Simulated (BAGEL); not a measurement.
# A workflow on CH3AlF2O (SMILES C[O][Al]([F])[F])

Aim: the energy (HF/def2-SVP), then the energy (NEVPT2(2,2)/def2-SVP), then a single-point energy (CASPT2(2,2)/def2-SVP) of CH3AlF2O. 

The calculation is run with BAGEL 1.2.2.

1 further run of the same task is left out (set aside as unsound or not needed).

## (1) Starting point

CH3AlF2O: 8 atoms, total charge 0, spin state singlet. As SMILES, `C[O][Al]([F])[F]`. The C1–H7 distance was set to 3.063 Å, away from the relaxed value. At this shape a bond of the SMILES string is far longer than usual.

Bond lengths: C1–O2 1.401 Å, O2–Al3 1.661 Å, Al3–F4 1.634 Å, Al3–F5 1.639 Å, C1–H6 1.095 Å, C1–H8 1.094 Å. Angles: C1–O2–Al3 136.9°, O2–Al3–F4 119.6°, O2–Al3–F5 122.1°, F4–Al3–F5 118.3°, O2–C1–H6 112.5°, O2–C1–H8 109.7°, H6–C1–H8 108.4°.

## (2) The energy at HF/def2-SVP (density fitting with svp-jkfit) (run 1)

Input file input.json:

```json
{ "bagel" : [

{
  "title" : "molecule",
  "basis" : "svp",
  "df_basis" : "svp-jkfit",
  "angstrom" : false,
  "geometry" : [
    { "atom" : "C", "xyz" : [    -1.11901644,     2.33135134,    -1.94012512 ] },
    { "atom" : "O", "xyz" : [    -1.53626797,     0.03155465,    -3.18526566 ] },
    { "atom" : "Al", "xyz" : [    -0.23727023,    -1.55581530,    -5.56235216 ] },
    { "atom" : "F", "xyz" : [    -1.40927838,    -4.28911516,    -6.39231987 ] },
    { "atom" : "F", "xyz" : [     2.20557873,    -0.46903380,    -7.12421080 ] },
    { "atom" : "H", "xyz" : [     0.48460515,     3.37731475,    -2.72681811 ] },
    { "atom" : "H", "xyz" : [    -0.08088028,     1.35247699,     3.66909224 ] },
    { "atom" : "H", "xyz" : [    -2.80484112,     3.51847729,    -2.08506711 ] }
  ]
},

{ "title" : "hf" },

{ "title" : "print", "file" : "orbitals.molden", "orbitals" : true }

]}
```

Run with:

```
$ BAGEL_NUM_THREADS=1 BAGEL input.json > input.out
```

The log of the run:

```text
* using 1 threads per process

  ===============================================================
  ===============================================================

  *** Geometry ***

  { "atom" : "C", "xyz" : [     -1.119016,      2.331351,     -1.940125 ] },
  { "atom" : "O", "xyz" : [     -1.536268,      0.031555,     -3.185266 ] },
  { "atom" : "Al", "xyz" : [     -0.237270,     -1.555815,     -5.562352 ] },
[... 4 lines of this table left out ...]
  { "atom" : "H", "xyz" : [     -2.804841,      3.518477,     -2.085067 ] },

  Number of auxiliary basis functions:      488

  Since a DF basis is specified, we compute 2- and 3-index integrals:
    o Being stored without compression. Storage requirement is 0.031 GB

  Number of basis functions:       89
  Number of electrons      :       48

    * METHOD: MOLECULE                             0.22

  *** RHF ***

  === Nuclear Repulsion ===
   222.3917438244

      * DIIS with orbital gradients will be used.

  === RHF iteration (svp) ===
      0       -554.48563478          0.02327361           0.07
      1       -554.66133664          0.01894899           0.07
      2       -554.87279660          0.00197038           0.07
[... 11 lines of this table left out ...]
     14       -554.87776452          0.00000001           0.07
    * SCF iteration converged.

    * Permanent dipole moment:
           (    0.275572,    -0.800493,     1.337988) a.u.

    * METHOD: HF                                   1.17

    * METHOD: PRINT                                0.01

  ===============================================================
```

It took 1.6 s on 1 thread of Intel Xeon Platinum 8488C (Sapphire Rapids), shared host; peak memory 0.15 GiB.

## (3) The energy at NEVPT2(2,2)/def2-SVP (density fitting with svp-jkfit) (run 2)

Input file input.json:

```json
{ "bagel": [

{
  "title": "molecule",
  "basis": "svp",
  "df_basis": "svp-jkfit",
  "geometry": [
    { "atom": "C", "xyz": [ -1.11901644,  2.33135134, -1.94012512 ] },
    { "atom": "O", "xyz": [ -1.53626797,  0.03155465, -3.18526566 ] },
    { "atom": "Al", "xyz": [ -0.23727023, -1.55581530, -5.56235216 ] },
    { "atom": "F", "xyz": [ -1.40927838, -4.28911516, -6.39231987 ] },
    { "atom": "F", "xyz": [  2.20557873, -0.46903380, -7.12421080 ] },
    { "atom": "H", "xyz": [  0.48460515,  3.37731475, -2.72681811 ] },
    { "atom": "H", "xyz": [ -0.08088028,  1.35247699,  3.66909224 ] },
    { "atom": "H", "xyz": [ -2.80484112,  3.51847729, -2.08506711 ] }
  ]
},
{
  "title": "hf"
},
{
  "title": "nevpt2",
  "nstate": 1,
  "nact": 2,
  "nclosed": 23,
  "active": [24, 25],
  "maxiter": 200,
  "natocc": true,
  "ncore": 9
},
{
  "title": "print",
  "file": "orbitals.molden",
  "orbitals": true
}

]}
```

Run with:

```
$ BAGEL_NUM_THREADS=1 BAGEL input.json > input.out
```

The log of the run:

```text
* using 1 threads per process

  ===============================================================
  ===============================================================

  *** Geometry ***

  { "atom" : "C", "xyz" : [     -1.119016,      2.331351,     -1.940125 ] },
  { "atom" : "O", "xyz" : [     -1.536268,      0.031555,     -3.185266 ] },
  { "atom" : "Al", "xyz" : [     -0.237270,     -1.555815,     -5.562352 ] },
[... 4 lines of this table left out ...]
  { "atom" : "H", "xyz" : [     -2.804841,      3.518477,     -2.085067 ] },

[... 23 lines left out ...]
    * SCF iteration converged.
[... 1 line left out ...]
    * Permanent dipole moment:
[... 28 lines left out ...]
    * Second-order optimization converged. *
[... 9 lines left out ...]
     * ci vector, state   0, <S^2> = 0.0000
       2.     0.7965648386
       .2    -0.6045531060

  === DF-NEVPT2 calculation ===

    * 3-index integral transformation done
    * assembly done

      NEVPT2 correlation energy:   -0.7267236461      0.24

          (+0)     -0.6781440624
          (+0)'    -0.0060568919
          (+1)     -0.0135166342
          (+1)'    -0.0000000000
          (+2)     -0.0000681412
          (-1)     -0.0287851946
          (-1)'     0.0000000000
          (-2)     -0.0001527219

      NEVPT2 total energy:       -555.7330057395

    * METHOD: NEVPT2                               4.19

    * METHOD: PRINT                                0.01

  ===============================================================
```

Wall time 6 s (1 thread of Intel Xeon Platinum 8488C (Sapphire Rapids), shared host); peak memory 0.15 GiB.

## (4) A single-point energy at CASPT2(2,2)/def2-SVP (density fitting with svp-jkfit) (run 3)

Input file caspt2.json:

```json
{ "bagel" : [

{
  "title" : "molecule",
  "basis" : "svp",
  "df_basis" : "svp-jkfit",
  "angstrom" : false,
  "geometry" : [
    { "atom" : "C", "xyz" : [    -1.11901644,     2.33135134,    -1.94012512 ] },
    { "atom" : "O", "xyz" : [    -1.53626797,     0.03155465,    -3.18526566 ] },
    { "atom" : "Al", "xyz" : [    -0.23727023,    -1.55581530,    -5.56235216 ] },
    { "atom" : "F", "xyz" : [    -1.40927838,    -4.28911516,    -6.39231987 ] },
    { "atom" : "F", "xyz" : [     2.20557873,    -0.46903380,    -7.12421080 ] },
    { "atom" : "H", "xyz" : [     0.48460515,     3.37731475,    -2.72681811 ] },
    { "atom" : "H", "xyz" : [    -0.08088028,     1.35247699,     3.66909224 ] },
    { "atom" : "H", "xyz" : [    -2.80484112,     3.51847729,    -2.08506711 ] }
  ]
},

{ "title" : "hf" },

{ "title" : "casscf", "nstate" : 1, "nact" : 2, "nclosed" : 23, "active" : [24, 25], "maxiter" : 200, "natocc" : true },

{ "title" : "print", "file" : "orbitals.molden", "orbitals" : true },

{ "title" : "smith", "method" : "caspt2", "ms" : true, "xms" : true, "sssr" : true, "shift" : 0.2, "shift_imag" : true, "ncore" : 9 }

]}
```

Run with:

```
$ BAGEL_NUM_THREADS=1 BAGEL caspt2.json > caspt2.out
```

The log of the run:

```text
* using 1 threads per process

  ===============================================================
  ===============================================================

  *** Geometry ***

  { "atom" : "C", "xyz" : [     -1.119016,      2.331351,     -1.940125 ] },
  { "atom" : "O", "xyz" : [     -1.536268,      0.031555,     -3.185266 ] },
  { "atom" : "Al", "xyz" : [     -0.237270,     -1.555815,     -5.562352 ] },
[... 4 lines of this table left out ...]
  { "atom" : "H", "xyz" : [     -2.804841,      3.518477,     -2.085067 ] },

[... 25 lines left out ...]
    * Permanent dipole moment:
[... 37 lines left out ...]
     * ci vector, state   0, <S^2> = 0.0000
[... 21 lines left out ...]
       #      aibj      arbs      arbi      airj      risj      airs      arst      rist         Etot      error   time
[... 7 lines left out ...]
      ------------------------------------------------------------------------------------------------------------------

    * CASPT2 energy : state  0     -555.7383574909
        w/o shift correction       -555.7360037498
        reference weight              0.8433583043

    * METHOD: SMITH                                0.80

  ===============================================================
```

Wall time 6.3 s (1 thread of Intel Xeon Platinum 8488C (Sapphire Rapids), shared host); peak memory 0.23 GiB.

## (5) Outcome

| quantity | value |
| --- | --- |
| run 1, HF/def2-SVP: total energy | -554.87776 Eh |
| run 1, HF/def2-SVP: dipole moment | 4.02 D |
| run 1, HF/def2-SVP: HOMO energy | -7.62 eV |
| run 1, HF/def2-SVP: LUMO energy | -1.07 eV |
| run 1, HF/def2-SVP: HOMO–LUMO gap | 6.55 eV |
| run 2, NEVPT2(2,2)/def2-SVP: total energy | -555.73301 Eh |
| run 3, CASPT2(2,2)/def2-SVP: total energy | -555.73836 Eh |
